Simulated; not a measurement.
# AlV3: one candidate structure, part 2 of 2

Where does AlV3 go from the start given, BiF3 (D0_3) type (Fm-3m, No. 225)?

DFT PBE, scalar-relativistic, plane waves, PAW. Earlier steps stand in the parts before.

## 4. Full relaxation (candidate A)

input.yaml reads:

```yaml
crystal:
  lattice:
    - [0.0, 3.0303426425, 3.0303426425]
    - [3.0303426425, 0.0, 3.0303426425]
    - [3.0303426425, 3.0303426425, 0.0]
  atoms:
    - { symbol: Al, position: [0.0, 0.0, 0.0] }
    - { symbol: V, position: [0.5, 0.5, 0.5] }
    - { symbol: V, position: [0.25, 0.25, 0.25] }
    - { symbol: V, position: [0.75, 0.75, 0.75] }
basis:
  ecutwfc: 420
kpoints:
  mp_grid: { grid: [14, 14, 14] }
hamiltonian:
  xc: pbe
scf:
  occupations: { method: gaussian, width: 0.1 }
output:
  forces: true
  stress: true
  eigenvalues: true
relax:
  adjacent_minimum: "off"
  f_tol: 0.01
  max_steps: 80
  cell: { stress_tol: 0.05 }
```

On the command line:

```bash
> dft run input.yaml --threads 1 --pin off --max-ram 2560MiB --backend cpu --events-out ev --progress --plain --runs-dir out
```

Log:

```text
Warning: RAYON_NUM_THREADS=1 ignored (pool sized by the plan → 1); use --threads N
Engine: dft, aarch64-unknown-linux-gnu
Pseudopotentials: kind: paw
Pseudopotential: Al, paw, valence charge 3, recommended cutoff 420 eV (normal), Al.paw
Pseudopotential: V, paw, valence charge 13, recommended cutoff 420 eV (normal), V.paw
Functional definition: PBE
  parameter kappa = 0.804
  parameter beta = 0.06672455060314922
  exchange = pbe_x(kappa = kappa, mu = beta*pi^2/3)
  correlation = pbe_c(beta = beta)
Crystal: 4 atoms, lattice volume = 55.655 Å³
Basis set: ecut = 420 eV, 1067 PW (Γ), exchange–correlation on 60×60×60 points (8 copies of the dense FFT grid, shifted against one another)
Bands: 26, of which v1, the nominal top of the filled ones, is band 21 counted from 1 (20 counted from 0)
Symmetry: 48 space group operations
Space group: Fm-3m (ITA 225), of the structure as read, at distance tolerance 3.8e-5 Å
k-points: 104 of 2744
Non-local potential: Al, projectors of the file, l = 0: 2, l = 1: 2, l = 2: 1
Non-local potential: V, projectors of the file, l = 0: 3, l = 1: 2, l = 2: 3, l = 3: 1
PAW form: soft (Blöchl's): semilocal exchange-correlation on the pseudo side does not see the compensation charge
PAW one-centre angular grid: Al, 110 points (default); XC on 64 Gauss nodes
PAW one-centre angular grid: V, 590 points (default); XC on 64 Gauss nodes
Initial density: superposition of atomic densities (neutral atoms: chi_scale 0, normalization atom), corrected by the library's trained network
Initial wavefunctions: pseudopotential atomic-orbital guess
Functional: x = pbe(κ = 0.804, μ = 0.2195149727645171), c = pbe(β = 0.06672455060314922)
SCF iter   1: F=—  HF=-9275.139656 eV  |F-HF|=—  |Δ(HF+E_count)|=         —  Δρ=1.30e-2  dr2=1.31e-1  ethr=1.77e-3  ⟨swp⟩=4.9  Hψ=9849  notcnv=0
preconditioner: auto → Kerker (q_TF=auto, 2.603 Å⁻¹)  [metal: Δε(μ)=0.033 eV  Ē_g=3.325 eV  σ=0.100 eV  W_gap=0.18  n_scr=14 (ndim 8)  ℏωp=21.1 eV  f_vac=0.000  D(μ)=2.55/eV (n_scr^D=14)]
SCF iter   2: F=—  HF=-9275.132329 eV  |F-HF|=—  |Δ(HF+E_count)|=   7.33e-3  Δρ=2.93e-3  dr2=4.65e-3  ethr=3.12e-4  ⟨swp⟩=2.0  Hψ=3678  notcnv=0  defer=14
SCF iter   3: F=—  HF=-9275.132060 eV  |F-HF|=—  |Δ(HF+E_count)|=   2.69e-4  Δρ=1.13e-3  dr2=4.73e-4  ethr=1.11e-5  ⟨swp⟩=2.0  Hψ=2953  notcnv=0  defer=14
SCF iter   4: F=—  HF=-9275.132055 eV  |F-HF|=—  |Δ(HF+E_count)|=   5.41e-6  Δρ=2.37e-4  dr2=3.39e-5  ethr=1.13e-6  ⟨swp⟩=2.0  Hψ=3592  notcnv=0  defer=14
SCF iter   5: F=—  HF=-9275.132083 eV  |F-HF|=—  |Δ(HF+E_count)|=   2.81e-5  Δρ=7.30e-5  dr2=3.38e-6  ethr=8.06e-8  ⟨swp⟩=2.0  Hψ=3539  notcnv=0  defer=14
SCF iter   6: F=—  HF=-9275.132082 eV  |F-HF|=—  |Δ(HF+E_count)|=   6.44e-7  Δρ=3.27e-5  dr2=7.52e-7  ethr=8.06e-9  ⟨swp⟩=2.0  Hψ=3610  notcnv=0  defer=14
SCF iter   7: F=-9275.132082 eV  HF=-9275.132082 eV  |F-HF|=3.75e-8  |Δ(HF+E_count)|=   8.87e-8  Δρ=7.95e-6  dr2=4.84e-8  ethr=2.38e-10  ⟨swp⟩=3.8  Hψ=9574  notcnv=0
the search or the solves at the SCF's close seem to have found levels that the self-consistency loop had missed (the run counts 2). By its estimate they hold under 1e-12 electrons; where the run keeps them, the occupations were computed again with them
SCF 1 converged in 7 iterations: F = -9275.132082 eV  dr2 = 4.84e-8
relax step   1: F+E_penalty+E_count = -9275.13208192 eV  Δ(F+E_penalty+E_count) = +0.000e0 eV  max|allowed force component| = 2.776e-17 eV/Å  Δτ_max = 0.0000 Å  P = -0.381 GPa  Ω = 55.655 Å³  (7 SCF iters, dr2 threshold 1.00e-7 eV, accepted)
Crystal: 4 atoms, lattice volume = 55.503 Å³
Initial density: handed on by an earlier stage of this run
Initial wavefunctions: those handed on with the density
iter 1 solved again at ethr=1.22e-7 eV; its pass at ethr=3.10e-3 eV (dr2=5.12e-5 eV) is discarded
SCF iter   1: F=—  HF=-9275.132278 eV  |F-HF|=—  |Δ(HF+E_count)|=         —  Δρ=2.86e-4  dr2=5.53e-5  ethr=1.22e-7  ⟨swp⟩=2.3  Hψ=14047  notcnv=0
preconditioner: auto → Kerker (q_TF=auto, 2.604 Å⁻¹)  [metal: Δε(μ)=0.034 eV  Ē_g=3.344 eV  σ=0.100 eV  W_gap=0.19  n_scr=14 (ndim 8)  ℏωp=21.1 eV  f_vac=0.000  D(μ)=2.73/eV (n_scr^D=26)]
SCF iter   2: F=—  HF=-9275.132304 eV  |F-HF|=—  |Δ(HF+E_count)|=   2.58e-5  Δρ=8.31e-5  dr2=3.41e-6  ethr=1.22e-7  ⟨swp⟩=2.0  Hψ=3389  notcnv=0
SCF iter   3: F=—  HF=-9275.132303 eV  |F-HF|=—  |Δ(HF+E_count)|=   1.21e-7  Δρ=3.77e-5  dr2=6.55e-7  ethr=8.12e-9  ⟨swp⟩=2.0  Hψ=3324  notcnv=0
iter 4 did not close the SCF: its close was put off for the readings that it lacked (scf_convergence_deferred on its scf_iter line)
SCF iter   4: F=-9275.132303 eV  HF=-9275.132303 eV  |F-HF|=6.67e-8  |Δ(HF+E_count)|=   2.13e-8  Δρ=1.04e-5  dr2=7.95e-8  ethr=1.56e-9  ⟨swp⟩=2.0  Hψ=3645  notcnv=0
iter 5 did not close the SCF: its close was put off for the readings that it lacked (scf_convergence_deferred on its scf_iter line)
SCF iter   5: F=-9275.132303 eV  HF=-9275.132303 eV  |F-HF|=7.45e-9  |Δ(HF+E_count)|=   2.49e-8  Δρ=4.96e-6  dr2=1.02e-8  ethr=1.89e-10  ⟨swp⟩=2.0  Hψ=3648  notcnv=0
SCF iter   6: F=-9275.132303 eV  HF=-9275.132303 eV  |F-HF|=1.90e-9  |Δ(HF+E_count)|=   1.78e-9  Δρ=1.84e-6  dr2=2.16e-9  ethr=2.43e-11  ⟨swp⟩=1.0  Hψ=7060  notcnv=0
SCF 2 converged in 6 iterations: F = -9275.132303 eV  dr2 = 2.16e-9
relax step   2: F+E_penalty+E_count = -9275.13230336 eV  Δ(F+E_penalty+E_count) = -2.214e-4 eV  max|allowed force component| = 2.197e-16 eV/Å  Δτ_max = 0.0000 Å  P = +0.073 GPa  Ω = 55.503 Å³  energy of the carried Pulay correction = +7.440e-5 eV  (6 SCF iters, dr2 threshold 3.63e-7 eV, accepted)
Crystal: 4 atoms, lattice volume = 55.527 Å³
iter 1 solved again at ethr=3.07e-9 eV; its pass at ethr=3.10e-3 eV (dr2=1.29e-6 eV) is discarded
SCF iter   1: F=—  HF=-9275.132264 eV  |F-HF|=—  |Δ(HF+E_count)|=         —  Δρ=4.53e-5  dr2=1.40e-6  ethr=3.07e-9  ⟨swp⟩=2.4  Hψ=14091  notcnv=0
preconditioner: auto → Kerker (q_TF=auto, 2.604 Å⁻¹)  [metal: Δε(μ)=0.034 eV  Ē_g=3.341 eV  σ=0.100 eV  W_gap=0.19  n_scr=14 (ndim 8)  ℏωp=21.1 eV  f_vac=0.000  D(μ)=2.74/eV (n_scr^D=26)]
SCF iter   2: F=—  HF=-9275.132297 eV  |F-HF|=—  |Δ(HF+E_count)|=   3.32e-5  Δρ=1.31e-5  dr2=8.33e-8  ethr=3.07e-9  ⟨swp⟩=2.0  Hψ=3429  notcnv=0
SCF iter   3: F=—  HF=-9275.132297 eV  |F-HF|=—  |Δ(HF+E_count)|=  2.24e-10  Δρ=5.86e-6  dr2=1.47e-8  ethr=1.98e-10  ⟨swp⟩=2.0  Hψ=3340  notcnv=0
iter 4 did not close the SCF: its close was put off for the readings that it lacked (scf_convergence_deferred on its scf_iter line)
SCF iter   4: F=-9275.132297 eV  HF=-9275.132297 eV  |F-HF|=1.57e-9  |Δ(HF+E_count)|=  8.37e-10  Δρ=1.63e-6  dr2=1.89e-9  ethr=3.50e-11  ⟨swp⟩=2.0  Hψ=3645  notcnv=0
iter 5 did not close the SCF: its close was put off for the readings that it lacked (scf_convergence_deferred on its scf_iter line)
SCF iter   5: F=-9275.132297 eV  HF=-9275.132297 eV  |F-HF|=1.87e-10  |Δ(HF+E_count)|=  5.88e-10  Δρ=7.54e-7  dr2=2.51e-10  ethr=4.51e-12  ⟨swp⟩=2.0  Hψ=3648  notcnv=0
SCF iter   6: F=-9275.132297 eV  HF=-9275.132297 eV  |F-HF|=3.82e-11  |Δ(HF+E_count)|=  4.00e-11  Δρ=2.81e-7  dr2=4.93e-11  ethr=1.00e-12  ⟨swp⟩=1.3  Hψ=6754  notcnv=0
SCF 3 converged in 6 iterations: F = -9275.132297 eV  dr2 = 4.93e-11
relax step   3: F+E_penalty+E_count = -9275.13229696 eV  Δ(F+E_penalty+E_count) = +6.400e-6 eV  max|allowed force component| = 3.238e-16 eV/Å  Δτ_max = 0.0000 Å  P = -0.000 GPa  Ω = 55.527 Å³  energy of the carried Pulay correction = +6.248e-5 eV  (6 SCF iters, dr2 threshold 1.33e-8 eV, accepted)
Initial wavefunctions: pseudopotential atomic-orbital guess (no wavefunctions were taken with the density)
iter 1 solved again at ethr=8.60e-8 eV; its pass at ethr=3.10e-3 eV (dr2=3.61e-5 eV) is discarded
SCF iter   1: F=—  HF=-9275.132195 eV  |F-HF|=—  |Δ(HF+E_count)|=         —  Δρ=4.69e-6  dr2=1.53e-9  ethr=8.60e-8  ⟨swp⟩=3.0  Hψ=16582  notcnv=0
eigensolver tolerance schedule: the retry pair's looser diagonalisation over-reported the residual by 23642.58 of it (diagonalisation noise at 1.91 of the residual, at the tolerance the schedule requests for it); recorded, not acted on — ethr = c·dr2/N_el stays at c = 1.0e-1
SCF iter   2: F=—  HF=-9275.132228 eV  |F-HF|=—  |Δ(HF+E_count)|=   3.38e-5  Δρ=2.56e-6  dr2=9.47e-10  ethr=3.64e-12  ⟨swp⟩=2.6  Hψ=5106  notcnv=0
SCF iter   3: F=—  HF=-9275.132228 eV  |F-HF|=—  |Δ(HF+E_count)|=  7.24e-10  Δρ=1.03e-6  dr2=1.52e-10  ethr=2.25e-12  ⟨swp⟩=1.9  Hψ=3253  notcnv=0
iter 4 did not close the SCF: its close was put off for the readings that it lacked (scf_convergence_deferred on its scf_iter line)
SCF iter   4: F=-9275.132228 eV  HF=-9275.132228 eV  |F-HF|=5.46e-12  |Δ(HF+E_count)|=  1.13e-10  Δρ=1.25e-7  dr2=8.69e-12  ethr=1.00e-12  ⟨swp⟩=2.0  Hψ=3341  notcnv=0
iter 5 did not close the SCF: its close was put off for the readings that it lacked (scf_convergence_deferred on its scf_iter line)
SCF iter   5: F=-9275.132228 eV  HF=-9275.132228 eV  |F-HF|=1.82e-12  |Δ(HF+E_count)|=  3.64e-12  Δρ=5.62e-8  dr2=1.49e-12  ethr=1.00e-12  ⟨swp⟩=1.0  Hψ=2704  notcnv=0
iter 6 did not close the SCF: its close was put off for the readings that it lacked (scf_convergence_deferred on its scf_iter line)
SCF iter   6: F=-9275.132228 eV  HF=-9275.132228 eV  |F-HF|=1.82e-12  |Δ(HF+E_count)|=    0.00e0  Δρ=1.03e-8  dr2=5.75e-14  ethr=1.00e-12  ⟨swp⟩=1.0  Hψ=2704  notcnv=0
iter 7 did not close the SCF: its close was put off for the readings that it lacked (scf_convergence_deferred on its scf_iter line)
SCF iter   7: F=-9275.132228 eV  HF=-9275.132228 eV  |F-HF|=0.00e0  |Δ(HF+E_count)|=    0.00e0  Δρ=3.02e-9  dr2=5.27e-15  ethr=1.00e-12  ⟨swp⟩=1.0  Hψ=2704  notcnv=0
SCF iter   8: F=-9275.132228 eV  HF=-9275.132228 eV  |F-HF|=1.82e-12  |Δ(HF+E_count)|=    0.00e0  Δρ=5.93e-10  dr2=1.71e-16  ethr=1.00e-12  ⟨swp⟩=1.0  Hψ=5824  notcnv=0
SCF 4 converged in 8 iterations: F = -9275.132228 eV  dr2 = 1.71e-16
relax step   4: F+E_penalty+E_count = -9275.13222833 eV  Δ(F+E_penalty+E_count) = +6.863e-5 eV  max|allowed force component| = 3.238e-16 eV/Å  Δτ_max = 0.0000 Å  P = -0.000 GPa  Ω = 55.527 Å³  stress off target by 3.84e-4 GPa  SCF on the basis re-selected at this cell (its energy is not comparable with the rows above)  (8 SCF iters)
basis re-selected at this cell: Δ(F+E_penalty+E_count) = +6.863e-5 eV, ΔP = -0.000 GPa vs the last step (what re-selecting the basis moved, of the pressure what is left beyond the Pulay correction that the steps carried, after the strain that the cell walked since its last selection, with what the two solves' SCF thresholds leave and, on support functions, any second-order correction that the steps lacked; it is no measure of the basis error at this ecutwfc). This SCF's stress stands 3.84e-4 GPa from its target on what of the cell is left free (relax.cell.stress_tol is 5.00e-2 GPa) and its largest allowed force component is 3.24e-16 eV/Å (relax.f_tol is 1.00e-2 eV/Å): within both
SCF converged after 8 iterations
Free energy (F): -9275.132228 eV
Harris-Foulkes:  -9275.132228 eV  (|F-HF|=1.82e-12)
Internal energy: -9275.118537 eV  (E = F + TS)
E sigma→0 (E₀):  -9275.125383 eV
Entropy (-TS):   -0.013691 eV (-3.423 meV/atom)
Fermi energy:    14.342544 eV
--- Per-component energies (eV) ---
  E_band       = -497.200212
  E_kinetic    = 1032.143614
  E_local      = -3317.282860  (includes V_loc(G=0)·N_el)
  E_nonlocal   = -126.120829
  E_hartree    = 1518.333247
  E_xc         = -431.529622
  E_vxc        = -525.593775  (∫ρ·V_xc dr)
  E_paw        = -3805.884239  (= ΣΔE_a)
  E_vpaw       = -597.013636  (= ΣTr[D̂ρ^β])
  E_aug_tail   = 0.000780  (compensation charges beyond the density's cutoff)
  E_ewald      = -4144.778628
  E_smearing   = -0.013691  (= −TS)
  E_closure    = 0.000000  (closes the sum)
  Σ components = -9275.132228   (vs F -9275.132228, Δ=0.00e0)
--- Forces (eV/Å), atoms counted from 1 ---
  atom   1  Al    -0.00000000     0.00000000    -0.00000000
  atom   2  V      0.00000000    -0.00000000     0.00000000
  atom   3  V      0.00000000     0.00000000     0.00000000
  atom   4  V     -0.00000000    -0.00000000    -0.00000000
  max |Σ_I F_I| component: 7.40e-17 eV/Å
--- Stress (GPa, compression-positive) ---
       -0.000384      -0.000000      -0.000000
       -0.000000      -0.000384      -0.000000
       -0.000000      -0.000000      -0.000384
  P = ⅓ Tr σ = -0.0004 GPa (-0.004 kbar)
--- Band table (eV; the first three rows and the last of 104) ---
  k-point 0: bands = ["-49.6337", "-49.5694", "-49.1370", "-23.5047", "-23.5047", "-23.5047", "-23.4730", "-23.4730", "-23.4730", "-22.9407", "-22.9407", "-22.9407", "6.0554", "11.9463", "11.9463", "12.0516", "12.0516", "12.0516", "13.8341", "13.8341", "13.8341", "15.9850", "15.9850", "15.9850", "16.7214", "16.7214"]
  k-point 1: bands = ["-49.6324", "-49.5699", "-49.1379", "-23.5205", "-23.5094", "-23.5094", "-23.4695", "-23.4695", "-23.4555", "-22.9430", "-22.9395", "-22.9395", "6.1235", "11.8574", "11.8574", "11.9934", "12.1971", "12.1971", "13.8100", "13.8194", "13.8194", "15.8727", "15.9126", "15.9126", "16.7112", "16.7112"]
  k-point 2: bands = ["-49.6286", "-49.5714", "-49.1402", "-23.5399", "-23.5197", "-23.5197", "-23.4629", "-23.4629", "-23.4317", "-22.9487", "-22.9359", "-22.9359", "6.3249", "11.7879", "11.7879", "11.8276", "12.4295", "12.4295", "13.7074", "13.7802", "13.7802", "15.6240", "15.7266", "15.7266", "16.6738", "16.6738"]
  k-point 103: bands = ["-49.5914", "-49.5884", "-49.1611", "-23.6610", "-23.5593", "-23.5283", "-23.4997", "-23.3671", "-23.3639", "-22.9610", "-22.9327", "-22.8957", "8.8893", "10.6816", "11.0402", "11.8315", "12.8500", "13.4298", "13.5528", "13.7457", "14.1956", "14.3911", "14.8216", "15.2888", "16.1367", "16.3920"]
--- Relaxed structure (3 steps of the walk, 3 accepted, 1 SCFs on fresh bases) ---
  F+E_penalty+E_count = -9275.13222833 eV   max|allowed force component| = 3.238e-16 eV/Å   (the final SCF, on the basis selected at the relaxed cell)
  cell:  # Å, volume = 55.5273 Å³
    - [-8.279979553455334e-35, 3.0280201927602515, 3.0280201927602515]
    - [3.0280201927602515, 2.9457619565177632e-34, 3.0280201927602515]
    - [3.0280201927602515, 3.0280201927602515, 1.1623817450043064e-34]
  atoms:
    - { symbol: Al, position: [-1.5393226441795207e-34, 1.3870557983874198e-34, 1.1038311898420578e-34] }
    - { symbol: V, position: [0.49999999999999994, 0.49999999999999994, 0.49999999999999994] }
    - { symbol: V, position: [0.24999999999999997, 0.24999999999999997, 0.24999999999999997] }
    - { symbol: V, position: [0.7500000000000001, 0.7500000000000001, 0.7500000000000001] }
```

Run time: 32 s. Hardware: 1 thread of Arm Neoverse V1, shared host; peak memory 0.42 GiB.

The steps of the relaxation:

```
step  E - E(step 1) (eV/cell)  largest force component (eV/Å)  pressure (GPa)  volume (Å³)
   1                   0.0000                          0.0000           -0.38        55.66
   2                  -0.0002                          0.0000            0.07        55.50
   3                  -0.0002                          0.0000            0.00        55.53
   4                  -0.0001                          0.0000            0.00        55.53
```

Step 1 is the start. Step 4 repeats the geometry before it on a plane-wave basis chosen anew for that cell, so its energy need not be comparable with the rows above.

Lengths and angles in the start's conventional setting:

|  | before | after | change |
| --- | --- | --- | --- |
| a (Å) | 6.061 | 6.056 | -0.1 % |
| b (Å) | 6.061 | 6.056 | -0.1 % |
| c (Å) | 6.061 | 6.056 | -0.1 % |
| volume (Å³/atom) | 13.91 | 13.88 | -0.2 % |
| shortest distance (Å) | 2.624 | 2.622 | -0.1 % |
| space group (0.01 Å) | Fm-3m | Fm-3m | same |

The run keeps the 48 symmetry operations of the start, so it could not have lowered the symmetry.

## 5. Variant: ecutwfc 550 eV

input.yaml reads:

```yaml
crystal:
  lattice:
    - [0.0, 3.0280201928, 3.0280201928]
    - [3.0280201928, 0.0, 3.0280201928]
    - [3.0280201928, 3.0280201928, 0.0]
  atoms:
    - { symbol: Al, position: [0.0, 0.0, 0.0] }
    - { symbol: V, position: [0.5, 0.5, 0.5] }
    - { symbol: V, position: [0.25, 0.25, 0.25] }
    - { symbol: V, position: [0.75, 0.75, 0.75] }
basis:
  ecutwfc: "550 eV"
kpoints:
  mp_grid: { grid: [14, 14, 14] }
hamiltonian:
  xc: pbe
scf:
  occupations: { method: gaussian, width: 0.1 }
output:
  forces: true
  eigenvalues: true
  stress: true
```

On the command line:

```bash
> dft run input.yaml --threads 1 --pin off --max-ram 2560MiB --backend cpu --events-out ev --progress --plain --runs-dir out
```

Log, cut to the lines that bear on the results:

```text
Warning: RAYON_NUM_THREADS=1 ignored (pool sized by the plan → 1); use --threads N
[...]
[... 4 set-up lines as earlier in the session ...]
[...]
Crystal: 4 atoms, lattice volume = 55.527 Å³
Basis set: ecut = 550 eV, 1639 PW (Γ), exchange–correlation on 72×72×72 points (8 copies of the dense FFT grid, shifted against one another)
Bands: 26, of which v1, the nominal top of the filled ones, is band 21 counted from 1 (20 counted from 0)
[... 2 set-up lines as earlier in the session ...]
k-points: 104 of 2744
[...]
SCF iter   1: F=—  HF=-9275.146567 eV  |F-HF|=—  |Δ(HF+E_count)|=         —  Δρ=1.32e-2  dr2=1.34e-1  ethr=1.77e-3  ⟨swp⟩=4.9  Hψ=9854  notcnv=0
[...]
the search or the solves at the SCF's close seem to have found levels that the self-consistency loop had missed (the run counts 2). By its estimate they hold under 1e-12 electrons; where the run keeps them, the occupations were computed again with them
[...]
SCF converged after 7 iterations
Free energy (F): -9275.138973 eV
[...]
E sigma→0 (E₀):  -9275.132127 eV
Entropy (-TS):   -0.013691 eV (-3.423 meV/atom)
Fermi energy:    14.340984 eV
[...]
--- Forces (eV/Å), atoms counted from 1 ---
  atom   1  Al    -0.00000000     0.00000000    -0.00000000
  atom   2  V      0.00000000     0.00000000     0.00000000
  atom   3  V     -0.00000000     0.00000000    -0.00000000
  atom   4  V      0.00000000    -0.00000000     0.00000000
[...]
--- Stress (GPa, compression-positive) ---
       -0.040593       0.000000       0.000000
        0.000000      -0.040593       0.000000
        0.000000       0.000000      -0.040593
  P = ⅓ Tr σ = -0.0406 GPa (-0.406 kbar)
--- Band table (eV; the first three rows and the last of 104) ---
[... band rows left out ...]
[...]
```

Wall time 14 s (1 thread of Arm Neoverse V1, shared host); peak memory 0.46 GiB.

```
    run     ending  energy change  pressure (GPa)  gap (eV)  force (eV/Å)  cycles  time
 step 4  converged              0             0.0      0.00          0.00       -  32 s
variant  converged  -1.7 meV/atom             0.0      0.00          0.00       7  14 s
```

Changing the cutoff moves the energy by -1.7 meV/atom. More plane waves (550 against 420 eV) lower the energy, so the reference carries about that much basis error.

## 6. What came out

The summary covers parts 1 to 2.

Formation energies count from the elements, computed with the same settings in runs not shown here.

Rows marked E are candidates relaxed earlier by the same steps.

| candidate | start | space group at the end | atoms | volume (Å³/atom) | energy above the lowest (meV/atom) | gap on the mesh (eV) | formation energy (eV/atom) |
| --- | --- | --- | --- | --- | --- | --- | --- |
| A | BiF3 (D0_3) type (Fm-3m, No. 225) | Fm-3m | 4 | 13.88 | 0.0 | 0.00 | -0.097 |
| E1 | Li3N type (P6/mmm, No. 191) | P6/mmm | 4 | 18.61 | 1315.9 | 0.00 | +1.219 |

A (Fm-3m) is lowest, 1316 meV/atom under E1. The ranking holds among these candidates alone. With -0.10 eV/atom the lowest lies under the elements, which doesn't yet make it stable against other compounds of them.
